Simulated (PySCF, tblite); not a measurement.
**C₇H₈Br radical: geometry, infrared bands and EPR parameters**

What infrared bands and EPR parameters should C₇H₈Br radical (`C=C1C=C[C]1CCBr`) show?

Computed with tblite 0.8.0 and PySCF 2.14.0, with density-fitted response routines of our own, on a single molecule in the gas phase. Atoms are numbered from 0 throughout.

## (1) The molecule as given

16 atoms, charge 0, multiplicity 2; geometry from: force field or distance geometry start.

Bonds of the start (Å): C0–C1 1.33, C1–C2 1.43, C2–C3 1.35, C3–C4 1.50, C4–C5 1.45, C5–C6 1.52, C6–Br7 1.96, C4–C1 1.49, C0–H8 1.08, C0–H9 1.10, C2–H10 1.10, C3–H11 1.09, C5–H12 1.09, C5–H13 1.10, C6–H14 1.09, C6–H15 1.10.

## (2) Optimising the geometry with GFN2-xTB

Job settings and geometry (Å):

```
{"job": {"kind": "relax", "xc": "GFN2-xTB", "basis": "xTB"}, "charge": 0, "multiplicity": 2}
C     -1.518000     1.370100     1.173100
C     -1.335600     0.344400     0.352600
C     -2.147400    -0.441600    -0.530700
C     -1.152800    -1.252000    -0.938200
C     -0.192000    -0.534600    -0.031000
C      1.216400    -0.640900     0.279900
C      2.041800     0.372400    -0.505900
Br     3.933100     0.194600    -0.036100
H     -0.704000     1.775500     1.759200
H     -2.512600     1.821800     1.270800
H     -3.214800    -0.376400    -0.790400
H     -1.087100    -2.102000    -1.612100
H      1.565900    -1.656000     0.077600
H      1.369000    -0.488300     1.356500
H      1.968500     0.219300    -1.580500
H      1.761900     1.403000    -0.256200
```

Launch:

```console
OMP_NUM_THREADS=1 python probes_run.py task.json out
```

The driver reads the jobs from task.json and runs them one after another.

Log:

```text
step      E/eV     max force
  0    -625.85189    3.330
  1    -626.02718    1.178
  2    -626.05917    0.664
  3    -626.07593    0.436
  4    -626.08389    0.258
  5    -626.08984    0.242
  6    -626.09324    0.195
  7    -626.09545    0.110
  8    -626.09712    0.116
  9    -626.09841    0.094
 10    -626.09930    0.066
 11    -626.09995    0.071
 12    -626.10063    0.076
 13    -626.10140    0.072
 14    -626.10207    0.055
 15    -626.10250    0.051
 16    -626.10281    0.055
 17    -626.10315    0.062
 18    -626.10351    0.050
 19    -626.10380    0.046
 20    -626.10400    0.031
 21    -626.10418    0.035
 22    -626.10437    0.031
 23    -626.10456    0.033
 24    -626.10472    0.032
 25    -626.10488    0.036
 26    -626.10511    0.041
 27    -626.10541    0.059
 28    -626.10579    0.064
 29    -626.10620    0.049
 30    -626.10656    0.052
 31    -626.10683    0.048
 32    -626.10702    0.036
 33    -626.10718    0.033
 34    -626.10733    0.031
 35    -626.10746    0.024
 36    -626.10755    0.031
 37    -626.10762    0.024
 38    -626.10767    0.020
 39    -626.10772    0.019
 40    -626.10777    0.019
 41    -626.10781    0.019
 42    -626.10784    0.019
 43    -626.10789    0.023
 44    -626.10794    0.020
 45    -626.10798    0.014
 46    -626.10801    0.015
 47    -626.10803    0.015
 48    -626.10807    0.017
 49    -626.10811    0.014
 50    -626.10814    0.011
 51    -626.10816    0.013
 52    -626.10818    0.013
 53    -626.10821    0.013
 54    -626.10823    0.017
 55    -626.10825    0.016
 56    -626.10827    0.011
 57    -626.10829    0.008
```

Along the way: (not every step is listed)

```
step  energy from step 0 (eV)  largest force (eV/Å)
   0                   0.0000                3.3302
   1                  -0.1753                1.1778
   2                  -0.2073                0.6636
   3                  -0.2240                0.4363
   4                  -0.2320                0.2577
   5                  -0.2379                0.2422
   6                  -0.2414                0.1945
   7                  -0.2436                0.1101
   8                  -0.2452                0.1161
  12                  -0.2487                0.0765
  16                  -0.2509                0.0546
  20                  -0.2521                0.0315
  24                  -0.2528                0.0318
  28                  -0.2539                0.0641
  32                  -0.2551                0.0360
  36                  -0.2557                0.0314
  40                  -0.2559                0.0192
  44                  -0.2560                0.0196
  48                  -0.2562                0.0173
  52                  -0.2563                0.0134
  53                  -0.2563                0.0135
  54                  -0.2563                0.0173
  55                  -0.2564                0.0158
  56                  -0.2564                0.0107
  57                  -0.2564                0.0082
```

Close pairs (by a distance rule), those that changed most:

```
  bond  before (Å)  after (Å)  change (Å)
 C3–C4       1.504      1.406      -0.098
 C2–C3       1.346      1.395      +0.048
 C1–C2       1.434      1.480      +0.045
C2–H10       1.100      1.070      -0.031
 C4–C5       1.446      1.474      +0.028
 C0–H9       1.097      1.077      -0.020
C3–H11       1.087      1.074      -0.012
C6–H15       1.097      1.089      -0.008
```

The next job starts from the end point, and lists it.

## (3) Infrared spectrum with GFN2-xTB

Job settings and geometry (Å):

```
{"job": {"kind": "ir", "xc": "GFN2-xTB", "basis": "xTB"}, "charge": 0, "multiplicity": 2}
C     -1.460139     1.367473     1.173525
C     -1.320528     0.338756     0.355214
C     -2.178503    -0.412408    -0.587525
C     -1.106866    -1.245197    -0.908219
C     -0.225608    -0.591423    -0.029404
C      1.205062    -0.687450     0.313119
C      1.974321     0.362555    -0.489674
Br     3.887532     0.320369    -0.073730
H     -0.643432     1.725830     1.777713
H     -2.399916     1.883903     1.270777
H     -3.204288    -0.339979    -0.881469
H     -0.995692    -2.083935    -1.570323
H      1.587508    -1.683205     0.074906
H      1.352098    -0.498631     1.380746
H      1.889966     0.183033    -1.560533
H      1.630887     1.369252    -0.256536
```

Log:

```text
mode    cm-1     km/mol
  1      34.9      0.06
  2      62.9      6.18
  3      83.2      1.00
  4     185.9      3.01
  5     200.0      0.15
  6     230.1      2.00
  7     316.3     12.53
  8     392.3      0.87
  9     559.6      7.48
 10     597.5      2.82
 11     658.2     12.72
 12     711.6      1.18
 13     734.2      0.03
 14     762.3      2.45
 15     805.6      0.12
 16     829.9     20.14
 17     847.0      8.59
 18     887.8     11.19
 19     949.3      3.54
 20    1012.3      0.32
 21    1020.8      7.80
 22    1041.9      3.58
 23    1084.7      0.56
 24    1135.0      2.13
 25    1201.9      4.99
 26    1218.4     28.81
 27    1246.7      2.63
 28    1289.6     40.44
 29    1336.6      0.95
 30    1402.8      0.67
 31    1438.6      0.73
 32    1456.6      1.12
 33    1506.0      7.79
 34    1769.3      9.52
 35    2954.6     14.76
 36    2973.2     18.01
 37    3000.3      9.13
 38    3003.8      8.86
 39    3099.6     11.20
 40    3126.2     26.87
 41    3128.9     27.29
 42    3175.4     21.14
```

Which atoms move in the most intense modes:

```
cm⁻¹  km/mol                        atoms
 830    20.1            H11 65 %, C3 20 %
1218    28.8  H14 34 %, H15 34 %, C6 11 %
1290    40.4  H12 32 %, H13 28 %, C5 18 %
2955    14.8                     H13 91 %
2973    18.0                     H12 89 %
3126    26.9             H9 57 %, H8 33 %
3129    27.3                     H11 90 %
3175    21.1                     H10 90 %
```

## (4) g tensor and hyperfine couplings: B3LYP/def2-TZVP-core+pcH-1

The job, as its differences from that of step 3:

```diff
@@ -1,2 +1,2 @@
-{"job": {"kind": "ir", "xc": "GFN2-xTB", "basis": "xTB"}, "charge": 0, "multiplicity": 2}
+{"job": {"kind": "epr", "basis": "pcH-1"}, "charge": 0, "multiplicity": 2}
 C     -1.460139     1.367473     1.173525
```

Method: UKS B3LYP, def2-TZVP-core on Br, pcH-1 on C H, non-relativistic, mean-field spin-orbit, GIAO.

Log:

```text
UKS, coarse grid
  cycle   1  E = -2845.59494067  |g| = 1.58e+00
  cycle   2  E = -2845.60786641  |g| = 5.64e-01
  cycle   3  E = -2845.63521262  |g| = 3.08e-01
  cycle   4  E = -2845.66076311  |g| = 1.02e-01
  cycle   5  E = -2845.66619608  |g| = 2.29e-02
  cycle   6  E = -2845.66649402  |g| = 7.19e-03
  cycle   7  E = -2845.66653402  |g| = 3.91e-03
  cycle   8  E = -2845.66655483  |g| = 1.69e-03
  cycle   9  E = -2845.66656501  |g| = 8.27e-04
  cycle  10  E = -2845.66656748  |g| = 5.77e-04
UKS, final grid
  cycle   1  E = -2845.66651985  |g| = 8.46e-04
  cycle   2  E = -2845.66651920  |g| = 1.51e-03
  cycle   3  E = -2845.66652042  |g| = 1.37e-04
  cycle   4  E = -2845.66652051  |g| = 1.08e-04
  cycle   5  E = -2845.66652054  |g| = 5.20e-05
  cycle   6  E = -2845.66652055  |g| = 3.07e-05
  cycle   7  E = -2845.66652055  |g| = 9.88e-06
E = -2845.66652055 Eh   <S^2> = 0.7763 (exact 0.7500)
g shifts (ppm)      1          2          3
  rmc          -152       -152       -152
  gc             28         12         28
  oz_so         467       2062       3485
  total         343       1922       3361
hyperfine (MHz)  atom isotope    a_iso     a_fc   dipolar eigenvalues
    0   13C       4.45       4.45     -4.37     -3.51      7.88
    1   13C     -36.10     -36.11     -5.72      0.82      4.90
    2   13C      61.54      61.59    -52.28    -50.62    102.90
    3   13C     -47.43     -47.45    -27.45     12.61     14.84
    4   13C      66.40      66.55    -52.61    -51.21    103.83
    5   13C     -20.59     -20.58     -1.30     -0.01      1.31
    6   13C      93.52      93.48     -2.81     -2.51      5.32
    7  79Br       7.83       5.69    -17.63    -15.84     33.47
    8    1H      -6.59      -6.59     -1.82     -1.71      3.53
    9    1H      -6.62      -6.62     -1.82     -1.75      3.57
   10    1H     -45.21     -45.22    -25.92     -0.04     25.96
   11    1H       9.95       9.96     -4.04     -0.22      4.27
   12    1H      12.83      12.83     -3.38     -2.82      6.20
   13    1H      38.50      38.50     -3.35     -2.98      6.33
   14    1H      -2.66      -2.66     -3.75     -1.08      4.83
   15    1H      -2.49      -2.49     -3.53     -1.07      4.60
```

It took 4.7 min on 1 thread of Arm Neoverse V2, shared host; peak memory 1.5 GiB.

Principal g values 2.00266, 2.00424, 2.00568; g(iso) = 2.00419, against 2.00232 for a free electron.

Mean a(iso) over the nuclei that a row names, and the largest dipolar term of the row (other rows stand at the frozen geometry):

```
  nuclei  isotope  a(iso) (MHz)  a(iso) (G, at g = 2.0023)  largest dipolar term (MHz)
      C6      13C          93.5                       33.4                         5.3
      C4      13C          66.4                       23.7                       103.8
      C2      13C          61.5                       22.0                       102.9
      C3      13C         -47.4                      -16.9                       -27.5
     H10       1H         -45.2                      -16.1                        26.0
      C1      13C         -36.1                      -12.9                        -5.7
H12, H13       1H          25.7                        9.2                         6.3
      C5      13C         -20.6                       -7.3                         1.3
     H11       1H          10.0                        3.6                         4.3
     Br7     79Br           7.8                        2.8                        33.5
      H9       1H          -6.6                       -2.4                         3.6
      H8       1H          -6.6                       -2.4                         3.5
      C0      13C           4.4                        1.6                         7.9
H14, H15       1H          -2.6                       -0.9                         4.8
```

Mulliken spin populations:

C0 0.06; C1 -0.12; C2 0.67; C3 -0.25; C4 0.65; C5 -0.05; C6 0.03; Br7 0.02; H8 0.00; H9 0.00; H10 -0.03; H11 0.01; H12 0.01; H13 0.02; H14 0.00; H15 0.00

In first order the couplings over 0.8 MHz of 1H, 79Br give 576 distinct lines over 52.9 G, if the averaged nuclei exchange fast; the same motion can average rows kept apart here too.

The fields below are evaluated on a grid from the run's orbitals.

ELF in a plane through or near 8 of the atoms.

Ten even steps from '0' (0.00) to '9' (1.00):
```
0000000000000000000000000000
0000000000000000000000000000
0000000000000000000000000000
0000000000000046300000000000
0000000000000399821552000000
0000244200000599967998000000
0003688610000079738999100000
0015788730100003425874000000
0025533553420024685000000000
0036632567874579527200000000
0037887537977637589533000000
0025786202446536242799500000
0002341000211583396899600000
0000000000000264364355100000
0000000000000599950000000000
0000000000000799950000000000
0000000000000599930000000000
0000000000000013100000000000
0000000000000000000000000000
0000000000000000000000000000
```
The map spans 12.9 Å across and 10.6 Å up, centred on the molecule. Atoms in the plane (x, y in Å): C0 (1.6, 1.7), C1 (1.4, 0.4), C2 (2.1, -0.9), C3 (1.0, -1.6), C4 (0.2, -0.5), H8 (0.9, 2.4), H9 (2.6, 2.0), H11 (0.7, -2.7).

On the surface of density 0.002 e/bohr³ the electrostatic potential runs from -0.66 V near Br7 to 1.11 V near H11.

The spin density lies nearest to C2, C4 about 34 % each; C3 9 % (beta excess).

## (5) Summary of results

```
                                                                  quantity                 value
                                 strongest single infrared mode (GFN2-xTB)  1290 cm⁻¹, 40 km/mol
                                              zero-point energy (GFN2-xTB)         76.4 kcal/mol
                                                            g(iso) (B3LYP)               2.00419
                                                                      ⟨S²⟩    0.776 (exact 0.75)
                                        largest a(iso) (averaged by class)   13C on C6, 93.5 MHz
potential on the surface of density 0.002 e/bohr³, 1st and 99th percentile    -0.66 V and 1.11 V
```

**Reading.** The optimisation took 57 steps and gained 0.256 eV; among the close pairs (by a distance rule), C3–C4 changed most, from 1.504 to 1.406 Å. All 42 modes are real, so the xTB geometry is a minimum. The strongest single mode, at 1290 cm⁻¹, is carried by H12, H13, C5. GFN2-xTB is a fitted tight-binding method: band positions and strengths are rough. Its intensities can rank the bands wrongly. The largest spin populations lie on C2 (0.67 e), C4 (0.65 e). The isotropic g lies 1.9 ppt above the free-electron value. The hyperfine terms hold no scalar relativity, which the heavier nuclei need. These values are for one conformer; the search (at its own cheap level) found 2 more, at 0.33, 0.84 kcal/mol, and measured spectra average over such forms.
